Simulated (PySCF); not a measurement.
# NaSr⁻: changing the method, part 2 of 3

PySCF 2.14.0; each run moves one setting of the base script, with the edits that it forces. Earlier steps stand in the parts before.

## (4) Geometry optimisation

Run 2 changes step after the SCF: mp2 → optimize.

The input, input.py:

```python
from pyscf import gto, scf
from pyscf.geomopt.geometric_solver import optimize

mol = gto.M(
    atom='Na 0 0 0; Sr 0 0 3.216',
    basis='def2-svp',
    ecp={'Sr': 'def2-svp'},
    charge=-1,
    spin=0,
    verbose=4,
)
mf = scf.RHF(mol)
mf.kernel()
mol_eq = optimize(mf, maxsteps=30)
print('optimised geometry (angstrom)')
print(mol_eq.tostring('raw'))
print('orbital energies (hartree):', mf.mo_energy[..., max(0, mol.nelec[1]-3):mol.nelec[0]+3].round(4))
```

Launch:

```bash
$ OMP_NUM_THREADS=1 python input.py
```

The program printed:

```text
[lines on the frontier levels of each cycle are left out]
[... 36 set-up lines left out, the same as in an earlier log ...]
init E= -181.037147842584
cycle= 1 E= -191.727675845493  delta_E= -10.7  |g|= 0.91  |ddm|= 20.1
cycle= 2 E= -192.092160505526  delta_E= -0.364  |g|= 0.119  |ddm|= 16.8
cycle= 3 E= -192.107878890029  delta_E= -0.0157  |g|= 0.0322  |ddm|= 1.27
cycle= 4 E= -192.109722483819  delta_E= -0.00184  |g|= 0.0115  |ddm|= 0.531
cycle= 5 E= -192.110174647324  delta_E= -0.000452  |g|= 0.00471  |ddm|= 0.293
cycle= 6 E= -192.11024065625  delta_E= -6.6e-05  |g|= 0.00156  |ddm|= 0.105
cycle= 7 E= -192.110251539875  delta_E= -1.09e-05  |g|= 0.000476  |ddm|= 0.0498
cycle= 8 E= -192.110252422423  delta_E= -8.83e-07  |g|= 0.000113  |ddm|= 0.019
cycle= 9 E= -192.110252449187  delta_E= -2.68e-08  |g|= 2.81e-05  |ddm|= 0.00553
cycle= 10 E= -192.110252451127  delta_E= -1.94e-09  |g|= 4.71e-06  |ddm|= 0.00101
cycle= 11 E= -192.1102524512  delta_E= -7.28e-11  |g|= 1.38e-06  |ddm|= 0.000182
Extra cycle  E= -192.110252451204  delta_E= -4.49e-12  |g|= 6.74e-07  |ddm|= 4.69e-05
converged SCF energy = -192.110252451204
Create scanner for <class 'pyscf.grad.rhf.Gradients'>
Create scanner for <class 'pyscf.scf.hf.RHF'>
input.py

Current date and time:

#|     Arguments passed to driver run_optimizer():      |#
logIni                    <dir>
maxiter                   30
----------------------------------------------------------
Custom engine selected.
Bonds will be generated from interatomic distances less than 1.20 times sum of covalent radii
Creating artificial bond to isolated atom: 1-2
Creating artificial bond to isolated atom: 2-1
6 internal coordinates being used (instead of 6 Cartesians)
Internal coordinate system (atoms numbered from 1):
Distance 1-2
Translation-X 1-2
Translation-Y 1-2
Translation-Z 1-2
Rotation-A 1-2
Rotation-B 1-2
Rotation-C 1-2
> ===== Optimization Info: ====
> Job type: Energy minimization
> Maximum number of optimization cycles: 30
> Initial / maximum trust radius (Angstrom): 0.100 / 0.300
> Convergence Criteria:
> Will converge when all 5 criteria are reached:
>  |Delta-E| < 1.00e-06
>  RMS-Grad  < 3.00e-04
>  Max-Grad  < 4.50e-04
>  RMS-Disp  < 1.20e-03
>  Max-Disp  < 1.80e-03
> === End Optimization Info ===

Geometry optimization cycle 1
Cartesian coordinates (Angstrom)
 Atom        New coordinates             dX        dY        dZ
  Na   0.000000   0.000000   0.000000    0.000000  0.000000  0.000000
  Sr   0.000000   0.000000   3.216000    0.000000  0.000000  0.000000

WARN: Mole.unit (angstrom) is changed to Bohr

New geometry
   1 Na     0.000000000000   0.000000000000   0.000000000000 AA    0.000000000000   0.000000000000   0.000000000000 Bohr
   2 Sr     0.000000000000   0.000000000000   3.216000000000 AA    0.000000000000   0.000000000000   6.077359216601 Bohr

******** <class 'pyscf.scf.hf.RHF_Scanner'> ********
method = RHF_Scanner
initial guess = minao
damping factor = 0
level_shift factor = 0
DIIS = <class 'pyscf.scf.diis.CDIIS'>
diis_start_cycle = 1
diis_space = 8
diis_damp = 0
SCF conv_tol = 1e-09
SCF conv_tol_grad = None
SCF max_cycles = 50
direct_scf = True
direct_scf_tol = 1e-13
Set gradient conv threshold to 3.16228e-05
init E= -192.110252451204
cycle= 1 E= -192.110252451205  delta_E= -1.36e-12  |g|= 3.51e-07  |ddm|= 2.35e-05
Extra cycle  E= -192.110252451206  delta_E= -1.71e-13  |g|= 1.86e-07  |ddm|= 1.18e-05
converged SCF energy = -192.110252451206

******** <class 'pyscf.grad.rhf.Gradients_Scanner'> for <class 'pyscf.scf.hf.RHF_Scanner'> ********
unit = Eh/Bohr
--------------- RHF_Scanner gradients ---------------
         x                y                z
0 Na     0.0000000000     0.0000000000     0.0249588376
1 Sr    -0.0000000000    -0.0000000000    -0.0249588376
----------------------------------------------
cycle 1: E = -192.110252451  dE = -192.11  norm(grad) = 0.0352971
Step    0 : Gradient = 2.496e-02/2.496e-02 (rms/max) Energy = -192.1102524512
Hessian Eigenvalues: 5.00000e-02 5.00000e-02 5.00000e-02 ... 5.00000e-02 5.00000e-02 1.00000e-01

Geometry optimization cycle 2
Cartesian coordinates (Angstrom)
 Atom        New coordinates             dX        dY        dZ
  Na  -0.000000  -0.000000  -0.066038   -0.000000 -0.000000 -0.066038
  Sr   0.000000   0.000000   3.282038    0.000000  0.000000  0.066038
New geometry
   1 Na    -0.000000000000  -0.000000000000  -0.066038240373 AA   -0.000000000000  -0.000000000000  -0.124794188054 Bohr
   2 Sr     0.000000000000   0.000000000000   3.282038240374 AA    0.000000000000   0.000000000000   6.202153404656 Bohr

******** <class 'pyscf.scf.hf.RHF_Scanner'> ********
method = RHF_Scanner
initial guess = minao
damping factor = 0
level_shift factor = 0
DIIS = <class 'pyscf.scf.diis.CDIIS'>
diis_start_cycle = 1
diis_space = 8
diis_damp = 0
SCF conv_tol = 1e-09
SCF conv_tol_grad = None
SCF max_cycles = 50
direct_scf = True
direct_scf_tol = 1e-13
Set gradient conv threshold to 3.16228e-05
init E= -192.114526271861
cycle= 1 E= -192.115763950301  delta_E= -0.00124  |g|= 0.00524  |ddm|= 0.343
cycle= 2 E= -192.115799248215  delta_E= -3.53e-05  |g|= 0.00156  |ddm|= 0.139
cycle= 3 E= -192.115802393218  delta_E= -3.15e-06  |g|= 0.000531  |ddm|= 0.0373
cycle= 4 E= -192.115803325858  delta_E= -9.33e-07  |g|= 0.000222  |ddm|= 0.0184
cycle= 5 E= -192.115803523076  delta_E= -1.97e-07  |g|= 7.82e-05  |ddm|= 0.00602
cycle= 6 E= -192.115803549727  delta_E= -2.67e-08  |g|= 2.32e-05  |ddm|= 0.0023
cycle= 7 E= -192.115803551814  delta_E= -2.09e-09  |g|= 5.72e-06  |ddm|= 0.00114
cycle= 8 E= -192.11580355192  delta_E= -1.05e-10  |g|= 6.8e-07  |ddm|= 0.000171
Extra cycle  E= -192.11580355192  delta_E= -5.68e-13  |g|= 2.87e-07  |ddm|= 3.09e-05
converged SCF energy = -192.11580355192

******** <class 'pyscf.grad.rhf.Gradients_Scanner'> for <class 'pyscf.scf.hf.RHF_Scanner'> ********
unit = Eh/Bohr
--------------- RHF_Scanner gradients ---------------
         x                y                z
0 Na    -0.0000000000     0.0000000000     0.0196872516
1 Sr     0.0000000000    -0.0000000000    -0.0196872516
----------------------------------------------
cycle 2: E = -192.115803552  dE = -0.0055511  norm(grad) = 0.027842
Step    1 : Displace = 6.604e-02/6.604e-02 (rms/max) Trust = 1.000e-01 (=) Grad = 1.969e-02/1.969e-02 (rms/max) E (change) = -192.1158035519 (-5.551e-03) Quality = 1.782
Hessian Eigenvalues: 2.11211e-02 5.00000e-02 5.00000e-02 ... 5.00000e-02 5.00000e-02 5.00000e-02

Geometry optimization cycle 3
Cartesian coordinates (Angstrom)
 Atom        New coordinates             dX        dY        dZ
  Na   0.000000  -0.000000  -0.207460    0.000000 -0.000000 -0.141421
  Sr  -0.000000   0.000000   3.423460   -0.000000  0.000000  0.141421
New geometry
   1 Na     0.000000000000  -0.000000000000  -0.207459596616 AA    0.000000000000  -0.000000000000  -0.392041819517 Bohr
   2 Sr    -0.000000000000   0.000000000000   3.423459596615 AA   -0.000000000000   0.000000000000   6.469401036116 Bohr

******** <class 'pyscf.scf.hf.RHF_Scanner'> ********
method = RHF_Scanner
initial guess = minao
damping factor = 0
level_shift factor = 0
DIIS = <class 'pyscf.scf.diis.CDIIS'>
diis_start_cycle = 1
diis_space = 8
diis_damp = 0
SCF conv_tol = 1e-09
SCF conv_tol_grad = None
SCF max_cycles = 50
direct_scf = True
direct_scf_tol = 1e-13
Set gradient conv threshold to 3.16228e-05
init E= -192.12468519757
cycle= 1 E= -192.123792595991  delta_E= 0.000893  |g|= 0.00955  |ddm|= 0.591
cycle= 2 E= -192.123914089632  delta_E= -0.000121  |g|= 0.00275  |ddm|= 0.226
cycle= 3 E= -192.123926880422  delta_E= -1.28e-05  |g|= 0.00103  |ddm|= 0.062
cycle= 4 E= -192.123930591487  delta_E= -3.71e-06  |g|= 0.000431  |ddm|= 0.0288
cycle= 5 E= -192.12393139625  delta_E= -8.05e-07  |g|= 0.000148  |ddm|= 0.0099
cycle= 6 E= -192.123931489604  delta_E= -9.34e-08  |g|= 4.28e-05  |ddm|= 0.00412
cycle= 7 E= -192.123931496286  delta_E= -6.68e-09  |g|= 9.5e-06  |ddm|= 0.00193
cycle= 8 E= -192.123931496546  delta_E= -2.6e-10  |g|= 1.15e-06  |ddm|= 0.000219
Extra cycle  E= -192.123931496548  delta_E= -2.33e-12  |g|= 4.73e-07  |ddm|= 4.12e-05
converged SCF energy = -192.123931496548

******** <class 'pyscf.grad.rhf.Gradients_Scanner'> for <class 'pyscf.scf.hf.RHF_Scanner'> ********
unit = Eh/Bohr
--------------- RHF_Scanner gradients ---------------
         x                y                z
0 Na     0.0000000000     0.0000000000     0.0113236262
1 Sr    -0.0000000000    -0.0000000000    -0.0113236262
----------------------------------------------
cycle 3: E = -192.123931497  dE = -0.00812794  norm(grad) = 0.016014
Step    2 : Displace = 1.414e-01/1.414e-01 (rms/max) Trust = 1.414e-01 (+) Grad = 1.132e-02/1.132e-02 (rms/max) E (change) = -192.1239314965 (-8.128e-03) Quality = 1.083
Hessian Eigenvalues: 1.56477e-02 5.00000e-02 5.00000e-02 ... 5.00000e-02 5.00000e-02 5.00000e-02

Geometry optimization cycle 4
Cartesian coordinates (Angstrom)
 Atom        New coordinates             dX        dY        dZ
  Na   0.000000  -0.000000  -0.398932    0.000000 -0.000000 -0.191472
  Sr  -0.000000   0.000000   3.614932   -0.000000  0.000000  0.191472
New geometry
   1 Na     0.000000000000  -0.000000000000  -0.398931892699 AA    0.000000000000  -0.000000000000  -0.753872019555 Bohr
   2 Sr    -0.000000000000   0.000000000000   3.614931892697 AA   -0.000000000000   0.000000000000   6.831231236153 Bohr

******** <class 'pyscf.scf.hf.RHF_Scanner'> ********
method = RHF_Scanner
initial guess = minao
damping factor = 0
level_shift factor = 0
DIIS = <class 'pyscf.scf.diis.CDIIS'>
diis_start_cycle = 1
diis_space = 8
diis_damp = 0
SCF conv_tol = 1e-09
SCF conv_tol_grad = None
SCF max_cycles = 50
direct_scf = True
direct_scf_tol = 1e-13
Set gradient conv threshold to 3.16228e-05
init E= -192.131421830701
cycle= 1 E= -192.129303376775  delta_E= 0.00212  |g|= 0.00888  |ddm|= 0.564
[... 58 lines left out ...]
unit = Eh/Bohr
--------------- RHF_Scanner gradients ---------------
         x                y                z
0 Na     0.0000000000    -0.0000000000     0.0019801342
1 Sr    -0.0000000000     0.0000000000    -0.0019801342
----------------------------------------------
cycle 5: E = -192.131028184  dE = -0.00158692  norm(grad) = 0.00280033
Step    4 : Displace = 1.315e-01/1.315e-01 (rms/max) Trust = 2.828e-01 (+) Grad = 1.980e-03/1.980e-03 (rms/max) E (change) = -192.1310281838 (-1.587e-03) Quality = 1.386
Hessian Eigenvalues: 5.29243e-03 5.00000e-02 5.00000e-02 ... 5.00000e-02 5.00000e-02 5.00000e-02

Geometry optimization cycle 6
Cartesian coordinates (Angstrom)
 Atom        New coordinates             dX        dY        dZ
  Na  -0.000000  -0.000000  -0.629402   -0.000000  0.000000 -0.098994
  Sr   0.000000   0.000000   3.845402    0.000000 -0.000000  0.098994
New geometry
   1 Na    -0.000000000000  -0.000000000000  -0.629402259507 AA   -0.000000000000  -0.000000000000  -1.189397892651 Bohr
   2 Sr     0.000000000000   0.000000000000   3.845402259505 AA    0.000000000000   0.000000000000   7.266757109247 Bohr

******** <class 'pyscf.scf.hf.RHF_Scanner'> ********
method = RHF_Scanner
initial guess = minao
damping factor = 0
level_shift factor = 0
DIIS = <class 'pyscf.scf.diis.CDIIS'>
diis_start_cycle = 1
diis_space = 8
diis_damp = 0
SCF conv_tol = 1e-09
SCF conv_tol_grad = None
SCF max_cycles = 50
direct_scf = True
direct_scf_tol = 1e-13
Set gradient conv threshold to 3.16228e-05
init E= -192.130428184311
cycle= 1 E= -192.13149362821  delta_E= -0.00107  |g|= 0.00317  |ddm|= 0.168
cycle= 2 E= -192.13150678732  delta_E= -1.32e-05  |g|= 0.00108  |ddm|= 0.037
cycle= 3 E= -192.131509328363  delta_E= -2.54e-06  |g|= 0.000487  |ddm|= 0.0124
cycle= 4 E= -192.131510265054  delta_E= -9.37e-07  |g|= 0.000143  |ddm|= 0.00902
cycle= 5 E= -192.131510357784  delta_E= -9.27e-08  |g|= 4.08e-05  |ddm|= 0.00327
cycle= 6 E= -192.131510363822  delta_E= -6.04e-09  |g|= 1.19e-05  |ddm|= 0.00126
cycle= 7 E= -192.131510364237  delta_E= -4.15e-10  |g|= 2.21e-06  |ddm|= 0.000279
Extra cycle  E= -192.131510364246  delta_E= -9.21e-12  |g|= 1.11e-06  |ddm|= 3e-05
converged SCF energy = -192.131510364246

******** <class 'pyscf.grad.rhf.Gradients_Scanner'> for <class 'pyscf.scf.hf.RHF_Scanner'> ********
unit = Eh/Bohr
--------------- RHF_Scanner gradients ---------------
         x                y                z
0 Na    -0.0000000000    -0.0000000000     0.0006757298
1 Sr     0.0000000000     0.0000000000    -0.0006757298
----------------------------------------------
cycle 6: E = -192.131510364  dE = -0.00048218  norm(grad) = 0.000955626
Step    5 : Displace = 9.899e-02/9.899e-02 (rms/max) Trust = 3.000e-01 (+) Grad = 6.757e-04/6.757e-04 (rms/max) E (change) = -192.1315103642 (-4.822e-04) Quality = 1.302
Hessian Eigenvalues: 3.48636e-03 5.00000e-02 5.00000e-02 ... 5.00000e-02 5.00000e-02 5.00000e-02

Geometry optimization cycle 7
Cartesian coordinates (Angstrom)
 Atom        New coordinates             dX        dY        dZ
  Na  -0.000000  -0.000000  -0.680685    0.000000  0.000000 -0.051283
  Sr   0.000000   0.000000   3.896685   -0.000000 -0.000000  0.051283
New geometry
   1 Na    -0.000000000000  -0.000000000000  -0.680685059413 AA   -0.000000000000  -0.000000000000  -1.286308339374 Bohr
   2 Sr     0.000000000000   0.000000000000   3.896685059411 AA    0.000000000000   0.000000000000   7.363667555971 Bohr

******** <class 'pyscf.scf.hf.RHF_Scanner'> ********
method = RHF_Scanner
initial guess = minao
damping factor = 0
level_shift factor = 0
DIIS = <class 'pyscf.scf.diis.CDIIS'>
diis_start_cycle = 1
diis_space = 8
diis_damp = 0
SCF conv_tol = 1e-09
SCF conv_tol_grad = None
SCF max_cycles = 50
direct_scf = True
direct_scf_tol = 1e-13
Set gradient conv threshold to 3.16228e-05
init E= -192.130846273191
cycle= 1 E= -192.131586250928  delta_E= -0.00074  |g|= 0.00163  |ddm|= 0.0764
cycle= 2 E= -192.131589450955  delta_E= -3.2e-06  |g|= 0.000563  |ddm|= 0.0157
cycle= 3 E= -192.131590029454  delta_E= -5.78e-07  |g|= 0.000247  |ddm|= 0.00526
cycle= 4 E= -192.131590274331  delta_E= -2.45e-07  |g|= 6.73e-05  |ddm|= 0.00474
cycle= 5 E= -192.131590295115  delta_E= -2.08e-08  |g|= 1.85e-05  |ddm|= 0.00163
cycle= 6 E= -192.131590296321  delta_E= -1.21e-09  |g|= 5.29e-06  |ddm|= 0.000544
cycle= 7 E= -192.131590296403  delta_E= -8.18e-11  |g|= 1.01e-06  |ddm|= 0.000109
Extra cycle  E= -192.131590296405  delta_E= -2.05e-12  |g|= 5.14e-07  |ddm|= 1.24e-05
converged SCF energy = -192.131590296405

******** <class 'pyscf.grad.rhf.Gradients_Scanner'> for <class 'pyscf.scf.hf.RHF_Scanner'> ********
unit = Eh/Bohr
--------------- RHF_Scanner gradients ---------------
         x                y                z
0 Na     0.0000000000     0.0000000000     0.0001653190
1 Sr    -0.0000000000    -0.0000000000    -0.0001653190
----------------------------------------------
cycle 7: E = -192.131590296  dE = -7.99322e-05  norm(grad) = 0.000233796
Step    6 : Displace = 5.128e-02/5.128e-02 (rms/max) Trust = 3.000e-01 (=) Grad = 1.653e-04/1.653e-04 (rms/max) E (change) = -192.1315902964 (-7.993e-05) Quality = 1.221
Hessian Eigenvalues: 2.63341e-03 5.00000e-02 5.00000e-02 ... 5.00000e-02 5.00000e-02 5.00000e-02

Geometry optimization cycle 8
Cartesian coordinates (Angstrom)
 Atom        New coordinates             dX        dY        dZ
  Na  -0.000000  -0.000000  -0.697295   -0.000000 -0.000000 -0.016610
  Sr   0.000000   0.000000   3.913295    0.000000  0.000000  0.016610
New geometry
   1 Na    -0.000000000000  -0.000000000000  -0.697295255667 AA   -0.000000000000  -0.000000000000  -1.317697061170 Bohr
   2 Sr     0.000000000000   0.000000000000   3.913295255665 AA    0.000000000000   0.000000000000   7.395056277767 Bohr

******** <class 'pyscf.scf.hf.RHF_Scanner'> ********
method = RHF_Scanner
initial guess = minao
damping factor = 0
level_shift factor = 0
DIIS = <class 'pyscf.scf.diis.CDIIS'>
diis_start_cycle = 1
diis_space = 8
diis_damp = 0
SCF conv_tol = 1e-09
SCF conv_tol_grad = None
SCF max_cycles = 50
direct_scf = True
direct_scf_tol = 1e-13
Set gradient conv threshold to 3.16228e-05
init E= -192.13132372102
cycle= 1 E= -192.131595654704  delta_E= -0.000272  |g|= 0.000529  |ddm|= 0.0234
cycle= 2 E= -192.131595979014  delta_E= -3.24e-07  |g|= 0.000183  |ddm|= 0.00472
cycle= 3 E= -192.13159603577  delta_E= -5.68e-08  |g|= 7.9e-05  |ddm|= 0.00159
cycle= 4 E= -192.131596060897  delta_E= -2.51e-08  |g|= 2.09e-05  |ddm|= 0.00155
cycle= 5 E= -192.131596062905  delta_E= -2.01e-09  |g|= 5.68e-06  |ddm|= 0.000518
cycle= 6 E= -192.131596063017  delta_E= -1.11e-10  |g|= 1.6e-06  |ddm|= 0.000163
Extra cycle  E= -192.131596063023  delta_E= -5.8e-12  |g|= 8.64e-07  |ddm|= 1.41e-05
converged SCF energy = -192.131596063023

******** <class 'pyscf.grad.rhf.Gradients_Scanner'> for <class 'pyscf.scf.hf.RHF_Scanner'> ********
unit = Eh/Bohr
--------------- RHF_Scanner gradients ---------------
         x                y                z
0 Na     0.0000000000    -0.0000000000     0.0000199176
1 Sr    -0.0000000000     0.0000000000    -0.0000199176
----------------------------------------------
cycle 8: E = -192.131596063  dE = -5.76662e-06  norm(grad) = 2.81677e-05
Step    7 : Displace = 1.661e-02/1.661e-02 (rms/max) Trust = 3.000e-01 (=) Grad = 1.992e-05/1.992e-05 (rms/max) E (change) = -192.1315960630 (-5.767e-06) Quality = 1.111
Hessian Eigenvalues: 2.31614e-03 5.00000e-02 5.00000e-02 ... 5.00000e-02 5.00000e-02 5.00000e-02

Geometry optimization cycle 9
Cartesian coordinates (Angstrom)
 Atom        New coordinates             dX        dY        dZ
  Na  -0.000000  -0.000000  -0.699571   -0.000000  0.000000 -0.002275
  Sr   0.000000   0.000000   3.915571    0.000000 -0.000000  0.002275
New geometry
   1 Na    -0.000000000000  -0.000000000000  -0.699570576489 AA   -0.000000000000  -0.000000000000  -1.321996794368 Bohr
   2 Sr     0.000000000000   0.000000000000   3.915570576487 AA    0.000000000000   0.000000000000   7.399356010965 Bohr

******** <class 'pyscf.scf.hf.RHF_Scanner'> ********
method = RHF_Scanner
initial guess = minao
damping factor = 0
level_shift factor = 0
DIIS = <class 'pyscf.scf.diis.CDIIS'>
diis_start_cycle = 1
diis_space = 8
diis_damp = 0
SCF conv_tol = 1e-09
SCF conv_tol_grad = None
SCF max_cycles = 50
direct_scf = True
direct_scf_tol = 1e-13
Set gradient conv threshold to 3.16228e-05
init E= -192.131557170968
cycle= 1 E= -192.13159614393  delta_E= -3.9e-05  |g|= 7.26e-05  |ddm|= 0.00315
cycle= 2 E= -192.131596149971  delta_E= -6.04e-09  |g|= 2.52e-05  |ddm|= 0.000635
cycle= 3 E= -192.131596151022  delta_E= -1.05e-09  |g|= 1.08e-05  |ddm|= 0.000213
cycle= 4 E= -192.131596151495  delta_E= -4.73e-10  |g|= 2.86e-06  |ddm|= 0.000213
Extra cycle  E= -192.131596151522  delta_E= -2.67e-11  |g|= 1.65e-06  |ddm|= 4.05e-05
converged SCF energy = -192.131596151522

******** <class 'pyscf.grad.rhf.Gradients_Scanner'> for <class 'pyscf.scf.hf.RHF_Scanner'> ********
unit = Eh/Bohr
--------------- RHF_Scanner gradients ---------------
         x                y                z
0 Na    -0.0000000000     0.0000000000     0.0000006169
1 Sr     0.0000000000    -0.0000000000    -0.0000006169
----------------------------------------------
cycle 9: E = -192.131596152  dE = -8.84991e-08  norm(grad) = 8.72448e-07
Step    8 : Displace = 2.275e-03/2.275e-03 (rms/max) Trust = 3.000e-01 (=) Grad = 6.169e-07/6.169e-07 (rms/max) E (change) = -192.1315961515 (-8.850e-08) Quality = 1.033
Hessian Eigenvalues: 2.24440e-03 5.00000e-02 5.00000e-02 ... 5.00000e-02 5.00000e-02 5.00000e-02

Geometry optimization cycle 10
Cartesian coordinates (Angstrom)
 Atom        New coordinates             dX        dY        dZ
  Na  -0.000000  -0.000000  -0.699643    0.000000 -0.000000 -0.000073
  Sr   0.000000   0.000000   3.915643   -0.000000  0.000000  0.000073
New geometry
   1 Na    -0.000000000000  -0.000000000000  -0.699643303352 AA   -0.000000000000  -0.000000000000  -1.322134228221 Bohr
   2 Sr     0.000000000000   0.000000000000   3.915643303350 AA    0.000000000000   0.000000000000   7.399493444819 Bohr

******** <class 'pyscf.scf.hf.RHF_Scanner'> ********
method = RHF_Scanner
initial guess = minao
damping factor = 0
level_shift factor = 0
DIIS = <class 'pyscf.scf.diis.CDIIS'>
diis_start_cycle = 1
diis_space = 8
diis_damp = 0
SCF conv_tol = 1e-09
SCF conv_tol_grad = None
SCF max_cycles = 50
direct_scf = True
direct_scf_tol = 1e-13
Set gradient conv threshold to 3.16228e-05
init E= -192.131594897346
cycle= 1 E= -192.131596151622  delta_E= -1.25e-06  |g|= 2.82e-06  |ddm|= 9.76e-05
cycle= 2 E= -192.131596151637  delta_E= -1.42e-11  |g|= 1.21e-06  |ddm|= 2.69e-05
Extra cycle  E= -192.131596151641  delta_E= -3.98e-12  |g|= 6.26e-07  |ddm|= 1.28e-05
converged SCF energy = -192.131596151641

******** <class 'pyscf.grad.rhf.Gradients_Scanner'> for <class 'pyscf.scf.hf.RHF_Scanner'> ********
unit = Eh/Bohr
--------------- RHF_Scanner gradients ---------------
         x                y                z
0 Na    -0.0000000000     0.0000000000     0.0000000509
1 Sr     0.0000000000    -0.0000000000    -0.0000000509
----------------------------------------------
cycle 10: E = -192.131596152  dE = -1.18973e-10  norm(grad) = 7.20136e-08
Step    9 : Displace = 7.273e-05/7.273e-05 (rms/max) Trust = 3.000e-01 (=) Grad = 5.092e-08/5.092e-08 (rms/max) E (change) = -192.1315961516 (-1.190e-10) Quality = 1.403
Hessian Eigenvalues: 2.24440e-03 5.00000e-02 5.00000e-02 ... 5.00000e-02 5.00000e-02 5.00000e-02
Converged! =D

    #| If this code has benefited your research, please support us by citing: |#
    #| Wang, L.-P.; Song, C.C. (2016) "Geometry optimization made simple with |#
    #| translation and rotation coordinates", J. Chem, Phys. 144, 214108.     |#
    #|                                     |#
optimised geometry (angstrom)
Na         -0.00000000       -0.00000000       -0.69964330
Sr          0.00000000        0.00000000        3.91564330
orbital energies (hartree): [-0.9712 -0.0821 -0.0048  0.1383  0.1383  0.1572]
```

It took 5.4 s on 1 thread of AMD EPYC 9R14, shared host.

This run: at the starting geometry E(SCF) = -192.110252 Eh (no change), 11 cycles, optimised bond 4.615 Å in 10 steps (a long, weak bond or none); the optimisation lowers the energy by 0.581 eV.

Along the way:

| step | energy from step 1 (hartree) |
| --- | --- |
| 1 | 0.000000 |
| 2 | -0.005551 |
| 3 | -0.013679 |
| 4 | -0.019189 |
| 5 | -0.020776 |
| 6 | -0.021258 |
| 7 | -0.021338 |
| 8 | -0.021344 |
| 9 | -0.021344 |
| 10 | -0.021344 |

The bond:

| bond | before (Å) | after (Å) | change (Å) |
| --- | --- | --- | --- |
| Na1–Sr2 | 3.216 | 4.615 | +1.399 |

[end of part 2 of 3]
